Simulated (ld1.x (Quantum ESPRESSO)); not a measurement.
**Zinc: generating and testing an RRKJ potential**

Task: generate the file, and judge it by its errors in other configurations, its logarithmic derivatives, its ghosts and its cutoff.

Program: ld1.x (Quantum ESPRESSO) 7.5. Reference atom: LDA (PW92), scalar-relativistic, spherical and spin-unpolarised. All values are calculated.

15 further runs of the same task are left out: 4 that didn't finish, 11 set aside as unsound or not needed.

**1. The design**

Typed settings, in words:

```json
{"element": "zinc (Zn, Z = 30)", "type": "norm-conserving RRKJ (Kleinman–Bylander form)", "frozen core": "[Ar]", "valence charge": "12", "reference configuration": "3d10 4s0.5 4p0 (charge +1.5)", "partial waves": "4p (bound, empty): rc 2.65 bohr; 3d (bound): rc 0.85 bohr; 4s (bound): rc 2.10 bohr", "local potential": "the s channel", "core correction": "not asked for"}
```

An earlier all-electron run gives the scale for the radii.

All-electron outer shells of the reference configuration (LDA (PW92), scalar-relativistic, ld1.x):

```
shell  level (eV)  outermost node (bohr)  outermost maximum (bohr)
   3s     -143.84                   0.28                      0.59
   3p      -98.49                   0.25                      0.59
   3d      -25.53                      –                      0.56
   4s      -18.75                   0.84                      1.94
   4p      -11.82                   0.91                      2.37
```

**2. Generating the potential**

The input, Zn.in:

```
 &input
   title='Zn', zed=30., rel=1, dft='PW', iswitch=3,
   config='[Ar] 3d10 4s0.5 4p0',
   nld=3, rlderiv=2.90, eminld=-4.0, emaxld=5.0, deld=0.02
 /
 &inputp
   pseudotype=2, tm=.false., lloc=0,
   nlcc=.false.,
   file_pseudopw='Zn.UPF', file_wfcaegen='ae.wfc', file_wfcncgen='nc.wfc', file_beta='beta', file_chi='chi'
 /
3
4P  2  1   0.00   0.00  2.65  2.65  0.0
3D  3  2  10.00   0.00  0.85  0.85  0.0
4S  1  0   0.50   0.00  2.10  2.10  0.0
 &test
   configts(1)='3d10 4s0.5 4p0'
 /
```

Started as:

```sh
$ ld1.x < Zn.in > Zn.out
```

Output in Zn.out (without the banner and most projector matrices):

```text
     Program LD1 v.7.5
     --------------------------- All-electron run ----------------------------

     Zn
     scalar relativistic calculation

     atomic number is 30.00
     dft =PW   lsd =0 sic =0 latt =0  beta=0.20 tr2=1.0E-14
     Exchange-correlation= PW
                           (   1   4   0   0   0   0   0)
     mesh =1201 r(mesh) =  99.36527 a.u. xmin = -7.00 dx = 0.01250
     1 Ry =  13.60569312 eV, c = 137.03599908

     n l     nl                  e(Ry)          e(Ha)          e(eV)
     1 0     1S 1( 2.00)      -699.8908      -349.9454     -9522.4999
     2 0     2S 1( 2.00)       -86.0758       -43.0379     -1171.1212
     2 1     2P 1( 6.00)       -74.8533       -37.4267     -1018.4313
     3 0     3S 1( 2.00)       -10.5718        -5.2859      -143.8367
     3 1     3P 1( 6.00)        -7.2388        -3.6194       -98.4895
     3 2     3D 1(10.00)        -1.8763        -0.9381       -25.5281
     4 0     4S 1( 0.50)        -1.3781        -0.6891       -18.7504
     4 1     4P 1( 0.00)        -0.8684        -0.4342       -11.8145

     final scf error:  6.3E-15 reached in  37 iterations

     Etot =   -3585.284073 Ry,   -1792.642036 Ha,  -48780.274850 eV

     Ekin =    3640.949269 Ry,    1820.474634 Ha,   49537.638426 eV
     Encl =   -8613.976232 Ry,   -4306.988116 Ha, -117199.117183 eV
     Eh   =    1524.590481 Ry,     762.295241 Ha,   20743.110226 eV
     Exc  =    -136.847590 Ry,     -68.423795 Ha,   -1861.906320 eV

     normalization and overlap integrals

     s(1S/1S) =  1.000000  <r> =   0.0504  <r2> =    0.0034  r(max) =   0.0329
     s(2S/2S) =  1.000000  <r> =   0.2266  <r2> =    0.0606  r(max) =   0.1894
     s(2P/2P) =  1.000000  <r> =   0.1985  <r2> =    0.0483  r(max) =   0.1513
     s(3S/3S) =  1.000000  <r> =   0.6828  <r2> =    0.5392  r(max) =   0.5908
     s(3P/3P) =  1.000000  <r> =   0.7146  <r2> =    0.6040  r(max) =   0.5908
     s(3D/3D) =  1.000000  <r> =   0.8891  <r2> =    1.0493  r(max) =   0.5620
     s(4S/4S) =  1.000000  <r> =   2.2814  <r2> =    5.9502  r(max) =   1.9373
     s(4P/4P) =  1.000000  <r> =   2.8441  <r2> =    9.3146  r(max) =   2.3662

     ------------------------ End of All-electron run ------------------------

     --------------------- Generating NC pseudopotential ---------------------

      Generating local pot.: lloc=0, matching radius rcloc =   2.1000

      Wfc   4P  rcut= 2.648  Estimated cut-off energy=       24.97 Ry
      This function has    0 nodes for 0 < r <    2.648

      Wfc   3D  rcut= 0.860  Estimated cut-off energy=      314.39 Ry
      This function has    0 nodes for 0 < r <    0.860

     ------------------- End of pseudopotential generation -------------------

     [... the all-electron block is printed once more ...]


     Computing logarithmic derivative in   2.90831
     Computing logarithmic derivative in   2.90831
     Computing the partial wave expansion
       no projector for channel:   0
     R is outside the sphere for l=    1 j= 0.00
     R is outside the sphere for l=    2 j= 0.00

     ---------------------- Testing the pseudopotential ----------------------

     Zn
     scalar relativistic calculation

     atomic number is 30.00   valence charge is 12.00
     dft =PW   lsd =0 sic =0 latt =0  beta=0.20 tr2=1.0E-14
     mesh =1201 r(mesh) =  99.36527 xmin = -7.00 dx = 0.01250

     n l     nl             e AE (Ry)        e PS (Ry)    De AE-PS (Ry)
     3 2     3D   1(10.00)       -1.87628       -1.87628        0.00000
     1 0     4S   1( 0.50)       -1.37813       -1.37813        0.00000
     2 1     4P   1( 0.00)       -0.86835       -0.86835        0.00000

     eps = 6.5E-15  iter =  7

     Etot =   -3585.284073 Ry,   -1792.642036 Ha,  -48780.274850 eV
     Etotps =  -123.289339 Ry,     -61.644669 Ha,   -1677.436908 eV

     Ekin =     196.425384 Ry,      98.212692 Ha,    2672.503493 eV
     Encl =    -191.280649 Ry,     -95.640325 Ha,   -2602.505811 eV
     Ehrt =     109.254784 Ry,      54.627392 Ha,    1486.487064 eV
     Ecxc =     -17.185394 Ry,      -8.592697 Ha,    -233.819192 eV
     Epseu=    -220.503464 Ry,    -110.251732 Ha,   -3000.102462 eV

     ---------------------- End of pseudopotential test ----------------------
```

It took 1.4 s on 1 thread of Neoverse-V2, shared host. (Generation and the later configuration tests together.)

All-electron and pseudo partial waves u(r) = r·R(r), from the program's wave files:

```tsv
r (bohr)	3d AE	3d PS
0.132	0.2180	0.0816
0.265	0.6570	0.4755
0.398	0.9413	0.9431
0.530	1.0381	1.1199
0.663	1.0194	1.0513
0.795	0.9464	0.9476
0.928	0.8535	0.8535
1.060	0.7589	0.7589
1.193	0.6685	0.6685
1.325	0.5865	0.5865
1.458	0.5124	0.5124
1.590	0.4472	0.4472
1.723	0.3892	0.3892
1.855	0.3386	0.3386
1.988	0.2940	0.2940
2.120	0.2552	0.2552
2.252	0.2213	0.2213
2.385	0.1915	0.1915
2.518	0.1655	0.1655
2.650	0.1430	0.1430
2.782	0.1235	0.1235
2.915	0.1064	0.1064
3.048	0.0916	0.0916
3.180	0.0789	0.0789
3.312	0.0679	0.0679
3.445	0.0583	0.0583
```

**3. Configuration tests**

The input, Zn.test.in:

```
 &input
   title='Zn', zed=30., rel=1, dft='PW', iswitch=2,
   config='[Ar] 3d10 4s0.5 4p0'
 /
 &test
   file_pseudo='Zn.UPF', nconf=10,
   configts(1)='3d10 4s0.5 4p0',
   configts(2)='3d10 4s2 4p0',
   configts(3)='3d10 4s1 4p0',
   configts(4)='3d10 4s0 4p0',
   configts(5)='3d9 4s0 4p0',
   configts(6)='3d10 4s1 4p1',
   configts(7)='3d9 4s2 4p1',
   configts(8)='3d10 4s0 4p1',
   configts(9)='3d10 4s0.5 4p0', lsdts(9)=1,
   configts(10)='3d10 4s1 4p0', lsdts(10)=1
 /
```

Started as:

```sh
$ ld1.x < Zn.test.in > Zn.test.out
```

Zn.test.out, the pseudopotential blocks, each with the warnings that came before it:

```text
     ---------------------- Testing the pseudopotential ----------------------

     Zn
     scalar relativistic calculation

     atomic number is 30.00   valence charge is 12.00
     dft =PW   lsd =0 sic =0 latt =0  beta=0.20 tr2=1.0E-14
     mesh =1201 r(mesh) =  99.36527 xmin = -7.00 dx = 0.01250

     n l     nl             e AE (Ry)        e PS (Ry)    De AE-PS (Ry)
     3 2     3D   1(10.00)       -1.87628       -1.87628        0.00000
     1 0     4S   1( 0.50)       -1.37813       -1.37813        0.00000
     2 1     4P   1( 0.00)       -0.86835       -0.86835        0.00000

     eps = 9.0E-15  iter = 22

     Etot =   -3585.284073 Ry,   -1792.642036 Ha,  -48780.274850 eV
     Etotps =  -123.289338 Ry,     -61.644669 Ha,   -1677.436897 eV

     Ekin =     196.425385 Ry,      98.212692 Ha,    2672.503505 eV
     Encl =    -191.280649 Ry,     -95.640324 Ha,   -2602.505810 eV
     Ehrt =     109.254784 Ry,      54.627392 Ha,    1486.487063 eV
     Ecxc =     -17.185394 Ry,      -8.592697 Ha,    -233.819192 eV
     Epseu=    -220.503464 Ry,    -110.251732 Ha,   -3000.102462 eV

     ---------------------- End of pseudopotential test ----------------------

     ---------------------- Testing the pseudopotential ----------------------

     Zn
     [...]
     n l     nl             e AE (Ry)        e PS (Ry)    De AE-PS (Ry)
     3 2     3D   1(10.00)       -0.76619       -0.77494        0.00875  !
     1 0     4S   1( 2.00)       -0.45713       -0.45702       -0.00011
     2 1     4P   1( 0.00)       -0.09037       -0.09034       -0.00003

     eps = 9.3E-15  iter = 19

     Etot =   -3586.640087 Ry,   -1793.320044 Ha,  -48798.724372 eV
     Etotps =  -124.645405 Ry,     -62.322702 Ha,   -1695.887127 eV
     dEtot_ae =      -1.356015 Ry
     dEtot_ps =      -1.356067 Ry,   Delta E=       0.000052 Ry

     [...]
     ---------------------- End of pseudopotential test ----------------------

     ---------------------- Testing the pseudopotential ----------------------

     Zn
     [...]
     n l     nl             e AE (Ry)        e PS (Ry)    De AE-PS (Ry)
     3 2     3D   1(10.00)       -1.47890       -1.48226        0.00337
     1 0     4S   1( 1.00)       -1.05408       -1.05404       -0.00005
     2 1     4P   1( 0.00)       -0.58749       -0.58751        0.00002

     eps = 1.8E-15  iter = 15

     Etot =   -3585.891572 Ry,   -1792.945786 Ha,  -48788.540306 eV
     Etotps =  -123.896892 Ry,     -61.948446 Ha,   -1685.703090 eV
     dEtot_ae =      -0.607500 Ry
     dEtot_ps =      -0.607554 Ry,   Delta E=       0.000054 Ry

     [...]
     ---------------------- End of pseudopotential test ----------------------

     ---------------------- Testing the pseudopotential ----------------------

     Zn
     [...]
     n l     nl             e AE (Ry)        e PS (Ry)    De AE-PS (Ry)
     3 2     3D   1(10.00)       -2.29510       -2.29131       -0.00378
     1 0     4S   1( 0.00)       -1.70795       -1.70801        0.00006
     2 1     4P   1( 0.00)       -1.15337       -1.15325       -0.00012

     eps = 1.5E-15  iter = 12

     Etot =   -3584.512505 Ry,   -1792.256252 Ha,  -48769.777135 eV
     Etotps =  -122.517683 Ry,     -61.258842 Ha,   -1666.938001 eV
     dEtot_ae =       0.771568 Ry
     dEtot_ps =       0.771655 Ry,   Delta E=      -0.000087 Ry

     [...]
     ---------------------- End of pseudopotential test ----------------------

     Warning: n=3, l=2 expected 0 nodes, found 1
     ---------------------- Testing the pseudopotential ----------------------

     Zn
     [...]
     n l     nl             e AE (Ry)        e PS (Ry)    De AE-PS (Ry)
     3 2     3D   1( 9.00)       -3.75365       -3.83076        0.07711  !
     1 0     4S   1( 0.00)       -2.62172       -2.61931       -0.00241
     2 1     4P   1( 0.00)       -1.95525       -1.93996       -0.01529  !

     eps = 1.7E-17  iter =  9

     Etot =   -3581.506690 Ry,   -1790.753345 Ha,  -48728.880937 eV
     Etotps =  -119.478998 Ry,     -59.739499 Ha,   -1625.594586 eV
     dEtot_ae =       3.777383 Ry
     dEtot_ps =       3.810340 Ry,   Delta E=      -0.032957 Ry

     [...]
     ---------------------- End of pseudopotential test ----------------------

     ---------------------- Testing the pseudopotential ----------------------

     Zn
     [...]
     n l     nl             e AE (Ry)        e PS (Ry)    De AE-PS (Ry)
     3 2     3D   1(10.00)       -0.92595       -0.93367        0.00773  !
     1 0     4S   1( 1.00)       -0.56160       -0.56156       -0.00005
     2 1     4P   1( 1.00)       -0.16565       -0.16558       -0.00007

     eps = 8.6E-15  iter = 23

     Etot =   -3586.259154 Ry,   -1793.129577 Ha,  -48793.541509 eV
     Etotps =  -124.264461 Ry,     -62.132231 Ha,   -1690.704124 eV
     dEtot_ae =      -0.975081 Ry
     dEtot_ps =      -0.975123 Ry,   Delta E=       0.000042 Ry

     [...]
     ---------------------- End of pseudopotential test ----------------------

     ---------------------- Testing the pseudopotential ----------------------

     Zn
     [...]
     n l     nl             e AE (Ry)        e PS (Ry)    De AE-PS (Ry)
     3 2     3D   1( 9.00)       -1.35579       -1.44141        0.08562  !
     1 0     4S   1( 2.00)       -0.65185       -0.65126       -0.00059
     2 1     4P   1( 1.00)       -0.20160       -0.19890       -0.00269

     eps = 4.7E-15  iter = 26

     Etot =   -3585.731283 Ry,   -1792.865641 Ha,  -48786.359456 eV
     Etotps =  -123.692198 Ry,     -61.846099 Ha,   -1682.918084 eV
     dEtot_ae =      -0.447210 Ry
     dEtot_ps =      -0.402860 Ry,   Delta E=      -0.044350 Ry

     [...]
     ---------------------- End of pseudopotential test ----------------------

     ---------------------- Testing the pseudopotential ----------------------

     Zn
     [...]
     n l     nl             e AE (Ry)        e PS (Ry)    De AE-PS (Ry)
     3 2     3D   1(10.00)       -1.60866       -1.61325        0.00459
     1 0     4S   1( 0.00)       -1.13663       -1.13680        0.00017
     2 1     4P   1( 1.00)       -0.65773       -0.65765       -0.00008

     eps = 9.8E-15  iter = 20

     Etot =   -3585.419453 Ry,   -1792.709726 Ha,  -48782.116793 eV
     Etotps =  -123.424660 Ry,     -61.712330 Ha,   -1679.278043 eV
     dEtot_ae =      -0.135380 Ry
     dEtot_ps =      -0.135322 Ry,   Delta E=      -0.000059 Ry

     [...]
     ---------------------- End of pseudopotential test ----------------------

     ---------------------- Testing the pseudopotential ----------------------

     Zn
     [...]
     n l     nl             e AE (Ry)        e PS (Ry)    De AE-PS (Ry)
     3 2     3D   1( 5.00)       -1.87915       -1.87911       -0.00004
     1 0     4S   1( 0.50)       -1.39920       -1.39979        0.00059
     2 1     4P   1( 0.00)       -0.88754       -0.88806        0.00052
     3 2     3D   2( 5.00)       -1.87080       -1.87062       -0.00018
     1 0     4S   2( 0.00)       -1.35146       -1.35069       -0.00077
     2 1     4P   2( 0.00)       -0.84315       -0.84248       -0.00066

     eps = 6.9E-15  iter = 15

     Etot =   -3585.289972 Ry,   -1792.644986 Ha,  -48780.355119 eV
     Etotps =  -123.295411 Ry,     -61.647706 Ha,   -1677.519529 eV
     dEtot_ae =      -0.005900 Ry
     dEtot_ps =      -0.006073 Ry,   Delta E=       0.000174 Ry

     [...]
     ---------------------- End of pseudopotential test ----------------------

     ---------------------- Testing the pseudopotential ----------------------

     Zn
     [...]
     n l     nl             e AE (Ry)        e PS (Ry)    De AE-PS (Ry)
     3 2     3D   1( 5.00)       -1.48199       -1.48507        0.00308
     1 0     4S   1( 1.00)       -1.08654       -1.08730        0.00076
     2 1     4P   1( 0.00)       -0.61514       -0.61581        0.00067
     3 2     3D   2( 5.00)       -1.46724       -1.47028        0.00304
     1 0     4S   2( 0.00)       -1.00705       -1.00566       -0.00139
     2 1     4P   2( 0.00)       -0.54592       -0.54493       -0.00099

     eps = 6.3E-15  iter = 15

     Etot =   -3585.911117 Ry,   -1792.955558 Ha,  -48788.806221 eV
     Etotps =  -123.916966 Ry,     -61.958483 Ha,   -1685.976206 eV
     dEtot_ae =      -0.627044 Ry
     dEtot_ps =      -0.627628 Ry,   Delta E=       0.000583 Ry

     [...]
     ---------------------- End of pseudopotential test ----------------------
```

The tests as a table, with energies relative to 3d10 4s0.5 4p0. Spin-polarised rows fill open shells by Hund's rule and count from the unpolarised reference. A star marks tests that logged a warning.

| valence configuration | charge | ΔE all-electron (eV) | error AE − PS (meV) |
| --- | --- | --- | --- |
| 3d10 4s2 4p0 | 0 | -18.450 | +0.7 |
| 3d10 4s1 4p0 | +1 | -8.265 | +0.7 |
| 3d10 4s0 4p0 | +2 | 10.498 | -1.2 |
| 3d9 4s0 4p0 * | +3 | 51.394 | -448 |
| 3d10 4s1 4p1 | 0 | -13.267 | +0.6 |
| 3d9 4s2 4p1 | 0 | -6.085 | -603 |
| 3d10 4s0 4p1 | +1 | -1.842 | -0.8 |
| 3d10 4s0.5 4p0 (spin-polarised) | +1.5 | -0.080 | +2.4 |
| 3d10 4s1 4p0 (spin-polarised) | +1 | -8.531 | +7.9 |

**4. Does it scatter like the atom?**

Taken from the files of the generation run. The phase is arctan(r·u′/u) with u = r·R, unwrapped, with energies in Ry. A pole is an energy at which the radial function vanishes at the test radius. The pseudo phase is shifted by a multiple of π to meet the all-electron one at the reference energy. Levels narrower than the energy grid can be missing from the poles. The last column is the largest difference on the grid between −1 and +1 Ry.

| channel | radius (bohr) | reference (Ry) | poles AE | poles PS | window around the reference with phases within 0.05 rad (Ry) | largest difference near zero (rad) |
| --- | --- | --- | --- | --- | --- | --- |
| s | 2.91 | -1.38 | -0.67 | -0.68, 4.25 | below 1.0 | 0.031 |
| p | 2.91 | -0.87 | 0.26 | 0.26 | the whole range | 0.000 |
| d | 2.91 | -1.88 | -1.85, 1.97 | -1.85, 2.50 | below -0.4 | 0.324 |

Phases (rad) along the scan:

```tsv
E (Ry)	d AE	d PS	p AE	p PS
-4.00	1.383	1.383	1.364	1.364
-3.52	1.368	1.368	1.343	1.343
-3.04	1.347	1.347	1.313	1.313
-2.56	1.316	1.317	1.269	1.269
-2.08	1.229	1.230	1.190	1.190
-1.60	-1.830	-1.827	1.011	1.011
-1.12	-1.933	-1.926	0.301	0.301
-0.64	-2.087	-2.063	-1.094	-1.094
-0.16	-2.506	-2.393	-1.451	-1.451
0.32	-3.707	-3.383	-1.583	-1.583
0.80	-4.369	-4.223	-1.668	-1.667
1.28	-4.577	-4.494	-1.747	-1.746
1.76	-4.680	-4.613	-1.855	-1.853
2.24	-4.750	-4.684	-2.068	-2.063
2.72	-4.812	-4.735	-2.763	-2.742
3.20	-4.886	-4.779	-3.982	-3.971
3.68	-5.003	-4.824	-4.379	-4.377
4.16	-5.289	-4.877	-4.521	-4.521
4.64	-6.431	-4.954	-4.595	-4.596
```

**5. Plane-wave convergence, by spherical Bessel functions**

This step uses the generator's waves and projectors in a separate script. Basis: spherical Bessel functions vanishing at 20 bohr, q² up to the cutoff; potential fixed at the reference.

All-electron valence levels (Ry): 4p -0.8683, 3d -1.8763, 4s -1.3781. The lowest levels of each channel (Ry) by cutoff; the last column sums, over occupied levels, occupation times the distance from the level at 400 Ry. A positive value at high cutoff is not a bound level.

```tsv
cutoff (Ry)	p #1	d #1	s #1	f #1	Σ f·Δε (mRy)
8	-0.8574	-0.3794	-1.3621	-0.1482	14977.2
25	-0.8683	-0.3802	-1.3768	-0.1482	14962.4
50	-0.8684	-0.3926	-1.3781	-0.1482	14836.9
100	-0.8684	-0.8490	-1.3781	-0.1482	10273.2
180	-0.8684	-1.8491	-1.3781	-0.1482	272.9
230	-0.8684	-1.8757	-1.3781	-0.1482	6.3
400	-0.8684	-1.8763	-1.3781	-0.1482	0.0
```

The sum stays within 10 mRy from 230 Ry and within 1 mRy only somewhere over 300 Ry. The sum leaves out empty levels, which can need more. Ghost test: no level below the all-electron spectrum of its channel (p, d, s, f tested).

**6. What came out**

```
                                                quantity                      value
               cutoffs for 10 and 1 mRy, occupied levels     230 Ry and over 300 Ry
                                            bound ghosts                 none found
         largest test error (AE − PS), unpolarised tests  -603 meV, for 3d9 4s2 4p1
largest phase difference near zero energy, channels read                  0.324 rad
```

The worst unpolarised test, 3d9 4s2 4p1, is off by 603 meV on 6.1 eV; by total energies transferability rates as poor. The potential is very hard: the looser tolerance needs 230 Ry. The tighter tolerance needs over 300 Ry, and converged work needs a cutoff nearer that. The slowest occupied level is 3d: taken alone it needs 230 Ry to come within 1 mRy, against 30 Ry for 4s. No bound ghost shows below the valence levels. Near zero energy the largest phase difference among the channels read is 0.32 rad, in the d channel. All of this concerns the isolated atom, not yet a solid.
